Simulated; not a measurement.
# P2 (diphosphorus) at FCI/STO-3G

Aim: the electronic atomisation energy of P2 (diphosphorus) at FCI/STO-3G, from 2 runs. 

The results are computed with an electronic-structure code.

36 further runs of the same task are left out: 13 that didn't finish, 23 set aside as unsound or not needed.

### 1 The structure to begin with

P2 has 2 atoms, charge 0, and is taken as a singlet. As SMILES, `P#P`. The bond length is the measured one.

Bond lengths: P1–P2 1.893 Å.

### 2 A single-point energy at FCI/STO-3G

File molecule.yaml:

```yaml
crystal:
  periodic: [false, false, false]
  atoms:
    - symbol: P
      position_ang: [0.000000, 0.000000, 0.000000]
    - symbol: P
      position_ang: [0.000000, 0.000000, 1.893400]
basis:
  gaussian:
    orbitals: STO-3G
correlation:
  method: fci
  frozen_orbitals: {P: 5}
accuracy: high
```

Command:

```console
$ dft run molecule.yaml --threads 1 --pin off --max-ram 2610MiB --events-out events.jsonl --progress --plain --runs-dir runs
```

Log:

```text
Warning: RAYON_NUM_THREADS=1 ignored (pool sized by the plan → 1); use --threads N
Functional definition: HF
  name "HF"
  exchange = exact_x
  correlation = 0
299 factors; integrals over basis functions are off by at most 6.0e-9 eV
mean field evaluation 1: about -18333.8311 eV, gradient 1.7e0 eV
mean field evaluation 2: about -18333.8303 eV, gradient 1.7e0 eV
mean field evaluation 4: about -18333.8323 eV, gradient 1.2e-1 eV
mean field evaluation 8: about -18333.8323 eV, gradient 1.8e-8 eV
mean field -18333.83229095 eV, -673.7559095744 hartree, gradient 1.8e-8 eV, S^2 0.000000; 0 other end points of the search recorded, 0 dependent functions left out; unrestricted orbitals would lower it
mean field evaluation 16: about -18334.9606 eV, gradient 3.5e-3 eV
unrestricted determinant -18334.96059131 eV, -673.7973738480 hartree, S^2 1.1999
10 core orbitals not correlated: weight in the atoms' cores, before any rotation towards them, 0.999 or more for the frozen orbitals, at most 0.000 for the correlated occupied ones
reference -18333.83229095 eV, -673.7559095744 hartree; 5, 5 occupied and 3, 3 virtual orbitals, 299 factors
state -18337.86593195 eV, -673.9041431471 hartree
Total energy: -18337.86593195 eV, -673.9041431471 hartree
```

Run time: 0.16 s. Hardware: 1 thread of Arm Neoverse V2, shared host.

### 3 The P atom at the same level

File input.yaml:

```yaml
crystal:
  periodic: [false, false, false]
  atoms:
    - {symbol: P, position_ang: [0.000000, 0.000000, 0.000000]}
basis:
  gaussian: {orbitals: STO-3G}
magnetization: {spin_polarized: true, initial_magnetization: 3}
correlation: {method: fci, frozen_orbitals: {P: 5}}
accuracy: high
```

Run the same way, it converges to -336.86877 Eh (log not shown).

### 4 Summary of results

At FCI/STO-3G, 10 core orbitals frozen:

```
                                              quantity          value
                                molecule: total energy  -673.90414 Eh
molecule: correlation energy (10 core orbitals frozen)     -148.2 mEh
                                  P atom: total energy  -336.86877 Eh
   P atom: correlation energy (5 core orbitals frozen)        0.0 mEh
                         electronic atomisation energy       4.534 eV
```

Taking the molecule apart into free atoms costs 4.53 eV (105 kcal/mol), before zero-point energy and without spin-orbit coupling. In a minimal basis such a difference can be off by several eV, whatever the method. The restricted solution (molecule) is unstable to spin breaking: an unrestricted one lies lower.
